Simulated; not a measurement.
# Sn3GeSe4: levels at named points, part 3 of 4

Aim: the gap, band edges and levels at named points of Sn3GeSe4.

DFT PBE+D3(BJ), scalar-relativistic, plane waves, PAW. The steps go on from the part before.

**5. Second relaxation, mesh chosen anew**

input.yaml reads:

```yaml
crystal:
  lattice:
    - [11.3900583387, -0.0054617145, 0.0]
    - [-0.0040004729, 8.2126394285, 0.0]
    - [0.0, 0.0, 4.3907782758]
  atoms:
    - { symbol: Ge, position: [0.131778745, 0.1259859553, 0.1229026891] }
    - { symbol: Sn, position: [0.1159671094, 0.6255059214, 0.0987582189] }
    - { symbol: Ge, position: [0.368221255, 0.3740140447, 0.6229026891] }
    - { symbol: Sn, position: [0.3840328906, 0.8744940786, 0.5987582189] }
    - { symbol: Sn, position: [0.6164397988, 0.1263668304, 0.404587023] }
    - { symbol: Sn, position: [0.6158412044, 0.6231529548, 0.4016169418] }
    - { symbol: Sn, position: [0.8835602012, 0.3736331696, 0.904587023] }
    - { symbol: Sn, position: [0.8841587956, 0.8768470452, 0.9016169418] }
    - { symbol: Se, position: [0.3546083019, 0.1322125464, 0.0177291801] }
    - { symbol: Se, position: [0.356401986, 0.6168185996, 0.0117945345] }
    - { symbol: Se, position: [0.1453916981, 0.3677874536, 0.5177291801] }
    - { symbol: Se, position: [0.143598014, 0.8831814004, 0.5117945345] }
    - { symbol: Se, position: [0.8580167235, 0.1253422212, 0.4694598343] }
    - { symbol: Se, position: [0.8576887798, 0.6250107286, 0.4731515782] }
    - { symbol: Se, position: [0.6419832765, 0.3746577788, 0.9694598343] }
    - { symbol: Se, position: [0.6423112202, 0.8749892714, 0.9731515782] }
basis:
  ecutwfc: 420
kpoints:
  mp_grid: { grid: [4, 6, 8] }
hamiltonian:
  xc: pbe
  dispersion: d3bj
scf:
  occupations: { method: gaussian, width: 0.02 }
output:
  forces: true
  stress: true
  eigenvalues: true
relax:
  adjacent_minimum: "off"
  f_tol: 0.005
  max_steps: 80
  cell: { stress_tol: 0.05 }
```

Run with:

```bash
$ dft run input.yaml --threads 4 --pin off --max-ram 10240MiB --backend cpu --events-out ev --progress --plain --runs-dir out
```

The log of the run:

```text
Warning: RAYON_NUM_THREADS=4 ignored (pool sized by the plan → 4); use --threads N
Engine: dft, x86_64-unknown-linux-gnu
Pseudopotentials: kind: paw
Pseudopotential: Ge, paw, valence charge 14, recommended cutoff 420 eV (normal), Ge.paw
Pseudopotential: Sn, paw, valence charge 14, recommended cutoff 420 eV (normal), Sn.paw
Pseudopotential: Se, paw, valence charge 16, recommended cutoff 420 eV (normal), Se.paw
Functional definition: PBE
  parameter kappa = 0.804
  parameter beta = 0.06672455060314922
  exchange = pbe_x(kappa = kappa, mu = beta*pi^2/3)
  correlation = pbe_c(beta = beta)
Crystal: 16 atoms, lattice volume = 410.724 Å³
Basis set: ecut = 420 eV, 8039 PW (Γ), exchange–correlation on 160×120×60 points (8 copies of the dense FFT grid, shifted against one another)
Bands: 144, of which v1, the nominal top of the filled ones, is band 120 counted from 1 (119 counted from 0)
Symmetry: 2 space group operations
Space group: P21 (ITA 4), of the structure as read, at distance tolerance 7.4e-5 Å
k-points: 70 of 192 (time reversal used)
Non-local potential: Ge, projectors of the file, l = 0: 2, l = 1: 2, l = 2: 3, l = 3: 1
Non-local potential: Sn, projectors of the file, l = 0: 2, l = 1: 2, l = 2: 2, l = 3: 2
Non-local potential: Se, projectors of the file, l = 0: 2, l = 1: 2, l = 2: 3, l = 3: 1
PAW form: soft (Blöchl's): semilocal exchange-correlation on the pseudo side does not see the compensation charge
PAW one-centre angular grid: Ge, 590 points (default); XC on 64 Gauss nodes
PAW one-centre angular grid: Sn, 590 points (default); XC on 64 Gauss nodes
PAW one-centre angular grid: Se, 590 points (default); XC on 64 Gauss nodes
Initial density: superposition of atomic densities (neutral atoms: chi_scale 0, normalization atom), corrected by the library's trained network
Initial wavefunctions: pseudopotential atomic-orbital guess
Functional: x = pbe(κ = 0.804, μ = 0.2195149727645171), c = pbe(β = 0.06672455060314922)
SCF iter   1: F=—  HF=-88499.652437 eV  |F-HF|=—  |Δ(HF+E_count)|=         —  Δρ=1.46e-3  dr2=1.35e-2  ethr=1.77e-3  ⟨swp⟩=6.3  Hψ=37458  notcnv=0  defer=49
preconditioner: auto → Resta (q_TF=auto, 2.495 Å⁻¹)  ε∞=2.9  [insulator: Δε(μ)=0.516 eV  Ē_g=15.665 eV  σ=0.020 eV  W_gap=1.00  n_scr=108 (ndim 8)  ℏωp=21.7 eV  f_vac=0.002  D(μ)=0.00/eV (n_scr^D=0)  ε∞_Penn≈2.9]
SCF iter   2: F=—  HF=-88499.646363 eV  |F-HF|=—  |Δ(HF+E_count)|=   6.07e-3  Δρ=7.50e-4  dr2=2.70e-3  ethr=5.64e-6  ⟨swp⟩=2.4  Hψ=19713  notcnv=0  defer=1259
SCF iter   3: F=—  HF=-88499.646870 eV  |F-HF|=—  |Δ(HF+E_count)|=   5.07e-4  Δρ=2.66e-4  dr2=2.30e-4  ethr=1.13e-6  ⟨swp⟩=2.0  Hψ=16215  notcnv=0  defer=1259
SCF iter   4: F=—  HF=-88499.646859 eV  |F-HF|=—  |Δ(HF+E_count)|=   1.10e-5  Δρ=1.06e-4  dr2=3.50e-5  ethr=9.58e-8  ⟨swp⟩=2.0  Hψ=17208  notcnv=0  defer=1259
SCF iter   5: F=—  HF=-88499.646857 eV  |F-HF|=—  |Δ(HF+E_count)|=   2.69e-6  Δρ=2.38e-5  dr2=2.36e-6  ethr=1.46e-8  ⟨swp⟩=2.0  Hψ=13708  notcnv=0  defer=1259
SCF iter   6: F=—  HF=-88499.646857 eV  |F-HF|=—  |Δ(HF+E_count)|=   2.28e-8  Δρ=9.00e-6  dr2=2.89e-7  ethr=9.83e-10  ⟨swp⟩=2.0  Hψ=17208  notcnv=0  defer=1259
SCF iter   7: F=-88499.646857 eV  HF=-88499.646857 eV  |F-HF|=1.75e-10  |Δ(HF+E_count)|=   1.11e-7  Δρ=1.72e-6  dr2=1.44e-8  ethr=4.17e-11  ⟨swp⟩=9.3  Hψ=50792  notcnv=0
WARN: dispersion: an atom stands within reach of a switch of its C6 between two reference coordination numbers of its element: through that C6 alone, e_disp changes by 0.025 eV or more while the distances to its neighbours run over a stretch of 0.05 Å that contains this geometry (sites counted from 0 in the run's list of atoms or, in a supercell that it derives, in that cell's: here a list of 16) — site 0 (Ge): coordination number 3.269 (about 3.04 to 3.50 with every neighbour 0.05 Å farther or nearer), switch near 3.408 between the references 2.919 (weight 0.75) and 3.897 (weight 0.25), e_disp changing by some 0.03 eV; site 2 (Ge): coordination number 3.269 (about 3.04 to 3.50 with every neighbour 0.05 Å farther or nearer), switch near 3.408 between the references 2.919 (weight 0.75) and 3.897 (weight 0.25), e_disp changing by some 0.03 eV; some 0.07 eV in sum. This is how the published method behaves, and the energy and the forces stay consistent. Where you compare this geometry's total energy with another's, compare their components.e_disp too, and, where the geometries are yours to choose, keep both on one side of the switch, which a site's coordination number tells: a relaxation that ends in reach of it can search the other side under relax.adjacent_minimum: search, except where no move that the cell, the constraints and the symmetry allow carries the atom there
SCF 1 converged in 7 iterations: F = -88499.646857 eV  dr2 = 1.44e-8
relax step   1: F+E_penalty+E_count = -88499.64685688 eV  Δ(F+E_penalty+E_count) = +0.000e0 eV  max|allowed force component| = 3.266e-3 eV/Å  Δτ_max = 0.0000 Å  P = +0.012 GPa  Ω = 410.724 Å³  (7 SCF iters, dr2 threshold 1.00e-7 eV, accepted)
Initial density: handed on by an earlier stage of this run
Initial wavefunctions: pseudopotential atomic-orbital guess (no wavefunctions were taken with the density)
iter 1 solved again at ethr=1.09e-7 eV; its pass at ethr=3.10e-3 eV (dr2=2.62e-4 eV) is discarded
SCF iter   1: F=—  HF=-88499.646878 eV  |F-HF|=—  |Δ(HF+E_count)|=         —  Δρ=1.76e-6  dr2=1.48e-8  ethr=1.09e-7  ⟨swp⟩=3.1  Hψ=67716  notcnv=0
eigensolver tolerance schedule: the retry pair's looser diagonalisation over-reported the residual by 17762.86 of it (diagonalisation noise at 1.67 of the residual, at the tolerance the schedule requests for it); recorded, not acted on — ethr = c·dr2/N_el stays at c = 1.0e-1
preconditioner: auto → Resta (q_TF=auto, 2.495 Å⁻¹)  ε∞=2.9  [insulator: Δε(μ)=0.507 eV  Ē_g=15.668 eV  σ=0.020 eV  W_gap=1.00  n_scr=108 (ndim 8)  ℏωp=21.7 eV  f_vac=0.002  D(μ)=0.00/eV (n_scr^D=0)  ε∞_Penn≈2.9]
SCF iter   2: F=—  HF=-88499.646857 eV  |F-HF|=—  |Δ(HF+E_count)|=   2.10e-5  Δρ=9.69e-7  dr2=3.92e-9  ethr=6.15e-12  ⟨swp⟩=3.2  Hψ=20720  notcnv=0
SCF iter   3: F=—  HF=-88499.646857 eV  |F-HF|=—  |Δ(HF+E_count)|=   3.49e-9  Δρ=5.03e-7  dr2=1.19e-9  ethr=1.63e-12  ⟨swp⟩=2.0  Hψ=12312  notcnv=0
iter 4 did not close the SCF: its close was put off for the readings that it lacked (scf_convergence_deferred on its scf_iter line)
SCF iter   4: F=-88499.646857 eV  HF=-88499.646857 eV  |F-HF|=5.82e-11  |Δ(HF+E_count)|=   1.51e-9  Δρ=9.37e-8  dr2=4.65e-11  ethr=1.00e-12  ⟨swp⟩=2.0  Hψ=12880  notcnv=0
iter 5 did not close the SCF: its close was put off for the readings that it lacked (scf_convergence_deferred on its scf_iter line)
SCF iter   5: F=-88499.646857 eV  HF=-88499.646857 eV  |F-HF|=2.91e-11  |Δ(HF+E_count)|=  2.91e-11  Δρ=3.81e-8  dr2=4.18e-12  ethr=1.00e-12  ⟨swp⟩=1.0  Hψ=10080  notcnv=0
iter 6 did not close the SCF: its close was put off for the readings that it lacked (scf_convergence_deferred on its scf_iter line)
SCF iter   6: F=-88499.646857 eV  HF=-88499.646857 eV  |F-HF|=2.91e-11  |Δ(HF+E_count)|=  2.91e-11  Δρ=9.63e-9  dr2=3.96e-13  ethr=1.00e-12  ⟨swp⟩=1.0  Hψ=10080  notcnv=0
iter 7 did not close the SCF: its close was put off for the readings that it lacked (scf_convergence_deferred on its scf_iter line)
SCF iter   7: F=-88499.646857 eV  HF=-88499.646857 eV  |F-HF|=2.91e-11  |Δ(HF+E_count)|=    0.00e0  Δρ=3.49e-9  dr2=4.11e-14  ethr=1.00e-12  ⟨swp⟩=1.0  Hψ=10080  notcnv=0
SCF iter   8: F=-88499.646857 eV  HF=-88499.646857 eV  |F-HF|=0.00e0  |Δ(HF+E_count)|=    0.00e0  Δρ=1.35e-9  dr2=8.72e-15  ethr=1.00e-12  ⟨swp⟩=2.0  Hψ=22308  notcnv=0
WARN: dispersion: an atom stands within reach of a switch of its C6 between two reference coordination numbers of its element: through that C6 alone, e_disp changes by 0.025 eV or more while the distances to its neighbours run over a stretch of 0.05 Å that contains this geometry (sites counted from 0 in the run's list of atoms or, in a supercell that it derives, in that cell's: here a list of 16) — site 0 (Ge): coordination number 3.269 (about 3.04 to 3.50 with every neighbour 0.05 Å farther or nearer), switch near 3.408 between the references 2.919 (weight 0.75) and 3.897 (weight 0.25), e_disp changing by some 0.03 eV; site 2 (Ge): coordination number 3.269 (about 3.04 to 3.50 with every neighbour 0.05 Å farther or nearer), switch near 3.408 between the references 2.919 (weight 0.75) and 3.897 (weight 0.25), e_disp changing by some 0.03 eV; some 0.07 eV in sum. This is how the published method behaves, and the energy and the forces stay consistent. Where you compare this geometry's total energy with another's, compare their components.e_disp too, and, where the geometries are yours to choose, keep both on one side of the switch, which a site's coordination number tells: a relaxation that ends in reach of it can search the other side under relax.adjacent_minimum: search, except where no move that the cell, the constraints and the symmetry allow carries the atom there
SCF 2 converged in 8 iterations: F = -88499.646857 eV  dr2 = 8.72e-15
relax step   2: F+E_penalty+E_count = -88499.64685689 eV  Δ(F+E_penalty+E_count) = -7.887e-9 eV  max|allowed force component| = 3.277e-3 eV/Å  Δτ_max = 0.0000 Å  P = +0.012 GPa  Ω = 410.724 Å³  stress off target by 2.77e-2 GPa  SCF on the basis re-selected at this cell (its energy is not comparable with the rows above)  (8 SCF iters)
basis re-selected at this cell: Δ(F+E_penalty+E_count) = -7.887e-9 eV, ΔP = -0.000 GPa vs the last step (what re-selecting the basis moved, of the pressure what is left beyond the Pulay correction that the steps carried, after the strain that the cell walked since its last selection, with what the two solves' SCF thresholds leave and, on support functions, any second-order correction that the steps lacked; it is no measure of the basis error at this ecutwfc). This SCF's stress stands 2.77e-2 GPa from its target on what of the cell is left free (relax.cell.stress_tol is 5.00e-2 GPa) and its largest allowed force component is 3.28e-3 eV/Å (relax.f_tol is 5.00e-3 eV/Å): within both
dispersion: the relaxed geometry stands within reach of a switch of an atom's C6, across which e_disp changes (each atom's share, over what another start of this relaxation can change, counted as every distance, since the cell relaxes too: site 0 (Ge), some 0.03 eV, crossed with nearer neighbours; site 1 (Sn), some 0.03 eV, crossed with farther neighbours; site 2 (Ge), some 0.03 eV, crossed with nearer neighbours; site 3 (Sn), some 0.03 eV, crossed with farther neighbours; and 4 more; some 0.24 eV in sum): a start on the other side of the switch can end at another minimum, lower or higher, and the walk did not compare the two: the deck asks for no search across the switch (relax.adjacent_minimum is not search) (hamiltonian.dispersion, Limitations)
SCF converged after 8 iterations
Free energy (F): -88499.646857 eV
Harris-Foulkes:  -88499.646857 eV  (|F-HF|=0.00e0)
Internal energy: -88499.646857 eV  (E = F + TS)
E sigma→0 (E₀):  -88499.646857 eV
Fermi energy:    9.310332 eV
--- Per-component energies (eV) ---
  E_band       = -3843.586587
  E_kinetic    = 2280.341345
  E_local      = -29237.393302  (includes V_loc(G=0)·N_el)
  E_nonlocal   = -4134.029961
  E_hartree    = 14851.389905
  E_xc         = -3284.430972
  E_vxc        = -1493.984675  (∫ρ·V_xc dr)
  E_paw        = -44122.002289  (= ΣΔE_a)
  E_vpaw       = -961.295652  (= ΣTr[D̂ρ^β])
  E_aug_tail   = -0.004151  (compensation charges beyond the density's cutoff)
  E_ewald      = -24847.694006
  E_disp       = -5.823426  (pairwise vdW)
  E_smearing   = -0.000000  (= −TS)
  E_closure    = -0.000000  (closes the sum)
  Σ components = -88499.646857   (vs F -88499.646857, Δ=0.00e0)
--- Forces (eV/Å), atoms counted from 1 ---
  atom   1  Ge    -0.00327705    -0.00152969     0.00241071
  atom   2  Sn    -0.00082369    -0.00086599     0.00101603
  atom   3  Ge     0.00327705     0.00152969     0.00241071
  atom   4  Sn     0.00082369     0.00086599     0.00101603
  atom   5  Sn    -0.00303591     0.00110404    -0.00055333
  atom   6  Sn    -0.00245801    -0.00073036    -0.00322768
  atom   7  Sn     0.00303591    -0.00110404    -0.00055333
  atom   8  Sn     0.00245801     0.00073036    -0.00322768
  atom   9  Se    -0.00204288     0.00075740    -0.00128716
  atom  10  Se    -0.00183649    -0.00029852    -0.00190275
  atom  11  Se     0.00204288    -0.00075740    -0.00128716
  atom  12  Se     0.00183649     0.00029852    -0.00190275
  atom  13  Se    -0.00097382    -0.00097516     0.00272086
  atom  14  Se    -0.00012239     0.00104506     0.00082339
  atom  15  Se     0.00097382     0.00097516     0.00272086
  atom  16  Se     0.00012239    -0.00104506     0.00082339
  max |Σ_I F_I| component: 1.48e-7 eV/Å
--- Stress (GPa, compression-positive) ---
       -0.002779       0.004964       0.000000
        0.004964       0.010404       0.000000
        0.000000       0.000000       0.027722
  P = ⅓ Tr σ = 0.0118 GPa (0.118 kbar)
--- Band table (eV; the first three rows and the last of 70) ---
  k-point 0: bands = ["-38.5784", "-38.5783", "-38.5773", "-38.5772", "-38.5498", "-38.5497", "-38.5417", "-38.5415", "-38.5336", "-38.5336", "-38.5016", "-38.5015", "-38.4981", "-38.4980", "-38.4791", "-38.4790", "-38.4660", "-38.4659", "-38.4613", "-38.4612", "-38.3587", "-38.3586", "-38.3567", "-38.3566", "-38.3461", "-38.3460", "-38.3444", "-38.3443", "-38.3408", "-38.3407", "-38.3344", "-38.3343", "-38.3327", "-38.3327", "-38.3310", "-38.3309", "-38.3281", "-38.3280", "-38.3250", "-38.3249", "-15.6960", "-15.6949", "-15.6911", "-15.6895", "-15.6686", "-15.6656", "-15.6591", "-15.6575", "-15.6489", "-15.6475", "-12.4147", "-12.4130", "-12.4108", "-12.4067", "-12.3994", "-12.3906", "-12.3825", "-12.3796", "-12.3647", "-12.3612", "-12.3197", "-12.3163", "-12.3162", "-12.3090", "-12.3041", "-12.3014", "-12.2964", "-12.2950", "-12.2949", "-12.2879", "-12.2845", "-12.2777", "-12.2725", "-12.2724", "-12.2644", "-12.2641", "-12.2580", "-12.2569", "-12.2505", "-12.2493", "-5.0008", "-4.5579", "-3.8914", "-3.8724", "-3.8634", "-3.6915", "-3.6910", "-3.3349", "0.7706", "0.9070", "1.5612", "1.7484", "1.8377", "2.7944", "3.3171", "3.7370", "4.1436", "5.3626", "5.3895", "5.5490", "5.5626", "5.6395", "6.0411", "6.1123", "6.5242", "6.6809", "6.7710", "6.8506", "6.8514", "7.0790", "7.2396", "7.2659", "7.4412", "7.6968", "7.9420", "8.0281", "8.1846", "8.2092", "8.2424", "8.4938", "9.6211", "9.9767", "9.9784", "10.3101", "10.3227", "10.6710", "10.6754", "11.3819", "11.4008", "11.7809", "11.7971", "11.9974", "12.0549", "12.2772", "12.4246", "12.5201", "13.0709", "13.6360", "13.6562", "13.7456", "14.0510", "14.0570", "14.4076", "14.9458"]
[... 3 lines left out ...]
--- Relaxed structure (1 steps of the walk, 1 accepted, 1 SCFs on fresh bases) ---
  F+E_penalty+E_count = -88499.64685689 eV   max|allowed force component| = 3.277e-3 eV/Å   (the final SCF, on the basis selected at the relaxed cell)
  cell:  # Å, volume = 410.7240 Å³
    - [11.3900583387, -0.0054617145, 0.0]
    - [-0.0040004729, 8.2126394285, 0.0]
    - [0.0, 0.0, 4.3907782758]
  atoms:
    - { symbol: Ge, position: [0.13177874500000003, 0.1259859553, 0.12290268910000002] }
    - { symbol: Sn, position: [0.1159671094, 0.6255059214, 0.0987582189] }
    - { symbol: Ge, position: [0.36822125499999997, 0.3740140447, 0.6229026891000001] }
    - { symbol: Sn, position: [0.38403289059999995, 0.8744940786000001, 0.5987582189000001] }
    - { symbol: Sn, position: [0.6164397988000001, 0.1263668304, 0.404587023] }
    - { symbol: Sn, position: [0.6158412044, 0.6231529548, 0.4016169418] }
    - { symbol: Sn, position: [0.8835602012, 0.3736331696, 0.9045870230000002] }
    - { symbol: Sn, position: [0.8841587956, 0.8768470451999999, 0.9016169418000001] }
    - { symbol: Se, position: [0.35460830190000003, 0.13221254640000002, 0.017729180100000002] }
    - { symbol: Se, position: [0.356401986, 0.6168185996, 0.0117945345] }
    - { symbol: Se, position: [0.14539169809999997, 0.3677874536, 0.5177291801] }
    - { symbol: Se, position: [0.143598014, 0.8831814004, 0.5117945345] }
    - { symbol: Se, position: [0.8580167235000001, 0.1253422212, 0.46945983430000005] }
    - { symbol: Se, position: [0.8576887797999999, 0.6250107286, 0.4731515782] }
    - { symbol: Se, position: [0.6419832765000001, 0.3746577788, 0.9694598343] }
    - { symbol: Se, position: [0.6423112202, 0.8749892714, 0.9731515782] }
```

It took 4.9 min on 4 threads of Intel Xeon at 2.70GHz, shared host; peak memory 3.2 GiB.

Step by step:

```
step  E - E(step 1) (eV/cell)  largest force component (eV/Å)  pressure (GPa)  volume (Å³)
   1                   0.0000                          0.0033            0.01       410.72
   2                   0.0000                          0.0033            0.01       410.72
```

Step 1 is the start. Step 2 repeats the geometry before it on a plane-wave basis chosen anew for that cell, so its energy need not be comparable with the rows above.

|  | before | after | change |
| --- | --- | --- | --- |
| a (Å) | 11.390 | 11.390 | 0.0 % |
| b (Å) | 8.213 | 8.213 | 0.0 % |
| c (Å) | 4.391 | 4.391 | 0.0 % |
| volume (Å³/atom) | 25.67 | 25.67 | 0.0 % |
| shortest distance (Å) | 2.580 | 2.580 | 0.0 % |
| space group (0.01 Å) | P2_1 | P2_1 | same |

Forces and stress were held to the start's 2 operations: a distortion of lower symmetry was not tested.

[end of part 3 of 4]
